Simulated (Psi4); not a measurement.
# GaHOF (SMILES [OH][Ga][F]): UM06-L/def2-TZVP (sweep point 5)

Aim: the vertical ionisation energy of GaHOF at UM06-L/def2-TZVP (sweep point 5), from 2 runs. The job is set up through a Python script.

The calculation is run with Psi4 1.11.

4 further runs of the same task are left out: 4 set aside as unsound or not needed.

**1. The molecule**

GaHOF: 4 atoms, total charge 0, spin state doublet. SMILES: `[OH][Ga][F]`. Geometry: relaxed at PBE0-D4/def2-TZVP.

Bond lengths: O1–Ga2 1.795 Å, Ga2–F3 1.759 Å, O1–H4 0.961 Å. Angles: O1–Ga2–F3 114.7°, Ga2–O1–H4 113.8°.

**2. A single-point energy at UM06-L/def2-TZVP (sweep point 5)**

job.py

```python
import psi4

psi4.set_memory('1600 MB')
psi4.set_num_threads(1)
psi4.core.set_output_file('run.log', False)

mol = psi4.geometry("""
0 2
O     -1.75461071     0.11565124    -0.62984572
Ga     1.51631624     0.40496831     0.22185385
F      2.74029185    -2.16940559     1.93318983
H     -2.39692862     1.53502453    -1.56355940
units au
symmetry c1
""")

psi4.set_options({
    'basis': 'def2-TZVP',
    'reference': 'uks',
    'puream': True,
    'scf_type': 'pk',
    'dft_radial_points': 75,
    'dft_spherical_points': 302,
    'maxiter': 100,
})

E = psi4.energy("m06-l", molecule=mol)
print('E =', round(E, 9))
```

Launch:

```sh
$ python job.py
```

run.log:

```text
[...]
  Running in c1 symmetry.
[...]
  Nuclear repulsion =  182.368867515126112
[...]
  Multiplicity = 2
[...]
  Nalpha       = 25
  Nbeta        = 24
[...]
    Number of basis functions: 116
[...]
   @UKS iter   1: -2098.63901170355348   -1.60160e+00   2.82709e-02 DIIS/ADIIS
[...]
   @UKS iter  12: -2100.55054489140230   -1.20908e-08   2.62609e-07 DIIS
[...]
   @S^2 Observed:                7.522330815E-01
[...]
    Orbital Energies [Eh]
    ---------------------
    Alpha Occupied:
       1A   -371.912803     2A    -45.810062     3A    -40.465929
       4A    -40.463562     5A    -40.461874     6A    -24.451802
       7A    -18.982863     8A     -5.507106     9A     -3.748633
      10A     -3.742276    11A     -3.738248    12A     -1.112334
      13A     -0.981342    14A     -0.769856    15A     -0.769716
      16A     -0.766969    17A     -0.761509    18A     -0.760578
      19A     -0.475645    20A     -0.401648    21A     -0.350461
      22A     -0.344288    23A     -0.339106    24A     -0.298851
      25A     -0.211572
    Alpha Virtual:
[...]
  @UKS Final Energy: -2100.55054489140230
   => Energetics <=
    Nuclear Repulsion Energy =            182.3688675151261123
    One-Electron Energy =               -3292.5748175034623273
    Two-Electron Energy =                1104.1880202370809911
    DFT Exchange-Correlation Energy =     -94.5326151401469303
    Empirical Dispersion Energy =           0.0000000000000000
    VV10 Nonlocal Energy =                  0.0000000000000000
    Total Energy =                      -2100.5505448914022963
[...]
 Multipole Moments:
 ------------------------------------------------------------------------------------
     Multipole            Electronic (a.u.)      Nuclear  (a.u.)        Total (a.u.)
 ------------------------------------------------------------------------------------
 L = 1.  Multiply by 2.5417464519 to convert [e a0] to [Debye]
 Dipole X            :          3.5454232           -3.6501635           -0.1047402
 Dipole Y            :          0.9766889            0.1154909            1.0921798
 Dipole Z            :          0.5789779           -1.1780786           -0.5991006
 Magnitude           :                                                    1.2500995
[...]
```

Standard output:

```text
E = -2100.550544891
```

Wall time 11 s (1 thread of Intel Xeon 6975P-C (Granite Rapids), shared host); peak memory 0.69 GiB.

**3. The singlet cation**

fgaho.py

```python
import psi4

psi4.set_memory(1600000000)
psi4.set_num_threads(1)
psi4.set_output_file('output.dat', False)

m = psi4.geometry("""
1 1
O     -1.75461071     0.11565124    -0.62984572
Ga     1.51631624     0.40496831     0.22185385
F      2.74029185    -2.16940559     1.93318983
H     -2.39692862     1.53502453    -1.56355940
units au
symmetry c1
""")

psi4.set_options({
    'basis': 'def2-TZVP',
    'puream': True,
    'scf_type': 'pk',
    'dft_radial_points': 75,
    'dft_spherical_points': 302,
})

e, wfn = psi4.energy('m06-l', molecule=m, return_wfn=True)
print(f'total energy {e:.8f} hartree = {e * 27.211386:.5f} eV')
```

Launch:

```sh
$ python fgaho.py
```

output.dat:

```text
[...]
  Running in c1 symmetry.
[...]
  Nuclear repulsion =  182.368867515126112
[...]
  Multiplicity = 1
[...]
  Nalpha       = 24
  Nbeta        = 24
[...]
    Number of basis functions: 116
[...]
   @RKS iter   1: -2098.48476640544823   -1.44736e+00   2.75403e-02 DIIS/ADIIS
[...]
   @RKS iter  12: -2100.21447288085074   -2.04159e-08   2.21922e-07 DIIS
[...]
    Orbital Energies [Eh]
    ---------------------
    Doubly Occupied:
       1A   -372.239210     2A    -46.134231     3A    -40.790040
       4A    -40.788680     5A    -40.784958     6A    -24.725042
       7A    -19.265205     8A     -5.829833     9A     -4.069787
      10A     -4.067123    11A     -4.058346    12A     -1.367473
      13A     -1.240363    14A     -1.090529    15A     -1.090215
      16A     -1.084480    17A     -1.078419    18A     -1.076726
      19A     -0.734760    20A     -0.657699    21A     -0.604595
      22A     -0.594534    23A     -0.590086    24A     -0.553123
[...]
  @RKS Final Energy: -2100.21447288085074
   => Energetics <=
    Nuclear Repulsion Energy =            182.3688675151261123
    One-Electron Energy =               -3277.9797010625461553
    Two-Electron Energy =                1089.6086219560174868
    DFT Exchange-Correlation Energy =     -94.2122612894483069
    Empirical Dispersion Energy =           0.0000000000000000
    VV10 Nonlocal Energy =                  0.0000000000000000
    Total Energy =                      -2100.2144728808507352
[...]
 Multipole Moments:
 ------------------------------------------------------------------------------------
     Multipole            Electronic (a.u.)      Nuclear  (a.u.)        Total (a.u.)
 ------------------------------------------------------------------------------------
 L = 1.  Multiply by 2.5417464519 to convert [e a0] to [Debye]
 Dipole X            :          3.6785883           -3.6501635            0.0284248
 Dipole Y            :          1.6817532            0.1154909            1.7972441
 Dipole Z            :          0.2537391           -1.1780786           -0.9243395
 Magnitude           :                                                    2.0212120
[...]
```

On the terminal:

```text
total energy -2100.21447288 hartree = -57149.74670 eV
```

Wall time 8.7 s (1 thread of Intel Xeon 6975P-C (Granite Rapids), shared host); peak memory 0.69 GiB.

**4. What came out**

Level: UM06-L/def2-TZVP (sweep point 5).

| quantity | value |
| --- | --- |
| doublet GaHOF: total energy | -2100.55054 Eh |
| doublet GaHOF: dipole moment | 3.18 D |
| doublet GaHOF: HOMO energy (highest over α and β) | -5.76 eV |
| doublet GaHOF: LUMO energy (lowest over α and β) | -4.72 eV |
| doublet GaHOF: ⟨S²⟩ | 0.752 |
| singlet cation: total energy | -2100.21447 Eh |
| singlet cation: HOMO energy | -15.05 eV |
| singlet cation: LUMO energy | -12.64 eV |
| singlet cation: HOMO–LUMO gap | 2.41 eV |
| vertical ionisation energy (to the singlet cation) | 9.145 eV |

In words: The vertical ionisation energy comes to 9.14 eV (882 kJ/mol). Only the singlet of the ionised species was computed; a triplet could lie lower.
